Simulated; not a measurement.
# CuCl (triplet): from Hartree-Fock to the top rungs, def2-SVP

One table from this session's results is given with a row withheld; the runs are named, their logs left out.

Program: an electronic-structure code, Gaussian basis. Level of theory: def2-SVP, core rule «outside noble gas», up to 14 orbitals frozen. These are calculated values, not measurements.

To be run: UHF; CCSD(T) on ROHF; CCSD(T) on UHF; CISD; CCSDT(Q) on ROHF; CCSDT(Q) on UHF; CASSCF and MRCISD+Q, 18 electrons in 10 orbitals; CASSCF and NEVPT2, 18 electrons in 10 orbitals.

20 further runs of the same task are left out: 2 for a known fault of the program, 6 that didn't finish, 12 set aside as unsound or not needed.

### What is computed

The geometry is a PBE0/def2-TZVP stationary point (not a proven minimum).

2 atoms, charge 0, spin multiplicity 3.

Atoms are counted from 1 here; the program's logs count them from 0.

Bond lengths: Cu1–Cl2 2.141 Å.

Coordinates:

```tsv
atom	x (Å)	y (Å)	z (Å)
Cu1	0.0000	0.0000	0.0000
Cl2	0.0000	0.0000	2.1406
```

The first run:

Contents of in.yaml:

```yaml
crystal:
  periodic: [false, false, false]
  atoms:
    - {symbol: Cu, position_ang: [0.000000, 0.000000, 0.000000]}
    - {symbol: Cl, position_ang: [0.000000, 0.000000, 2.140600]}
basis:
  gaussian: {orbitals: def2-SVP}
magnetization: {spin_polarized: true, initial_magnetization: 2}
hamiltonian: {xc: hf}
output: {orbitals: {seedname: orbitals}}
```

Launch:

```
dft run in.yaml --threads 1 --pin off --events-out ev --progress --plain --max-ram 2393MiB
```

Among the steps run: UHF; CCSD(T) on ROHF; CCSD(T) on UHF; CISD; CCSDT(Q) on ROHF; CCSDT(Q) on UHF; CASSCF and MRCISD+Q, 18 electrons in 10 orbitals; CASSCF and NEVPT2, 18 electrons in 10 orbitals.

One table of the session follows, with a row left open; its other results are not shown here.

```
          method  from RCCSDT(Q) (meV)
             RHF               +9707.0
             UHF               +9627.9
            RMP2                +578.1
            UMP2                +517.8
            CISD               +1029.3
           RCCSD                +282.7
           UCCSD                +241.7
        RCCSD(T)                  +6.1
        UCCSD(T)                     ?
          RCCSDT                  -5.0
          UCCSDT                 -42.2
       RCCSDT(Q)                     0
       UCCSDT(Q)                 -41.1
  CASSCF valence               +9706.7
  NEVPT2 valence               +1883.9
  MRCISD valence               +1091.7
MRCISD+Q valence                +405.2
```

Estimate the missing values for UCCSD(T).

The run gave: from RCCSDT(Q) (meV): -32.6. In the column «from RCCSDT(Q) (meV)» it lies between UCCSDT(Q) (-41.1) and RCCSDT (-5.0).

Timing: 8 timed runs behind this (inputs of 2 atoms) needed 3.5 to 75 s of wall time each (median 17 s), on one thread of Arm Neoverse V1. For example: CCSD(T)/def2-SVP (2 runs), 21 to 28 s each; CCSDT(Q)/def2-SVP (2 runs), 69 to 75 s each. This isn't a like-for-like benchmark. The hosts were shared with other jobs. The program was a development build.
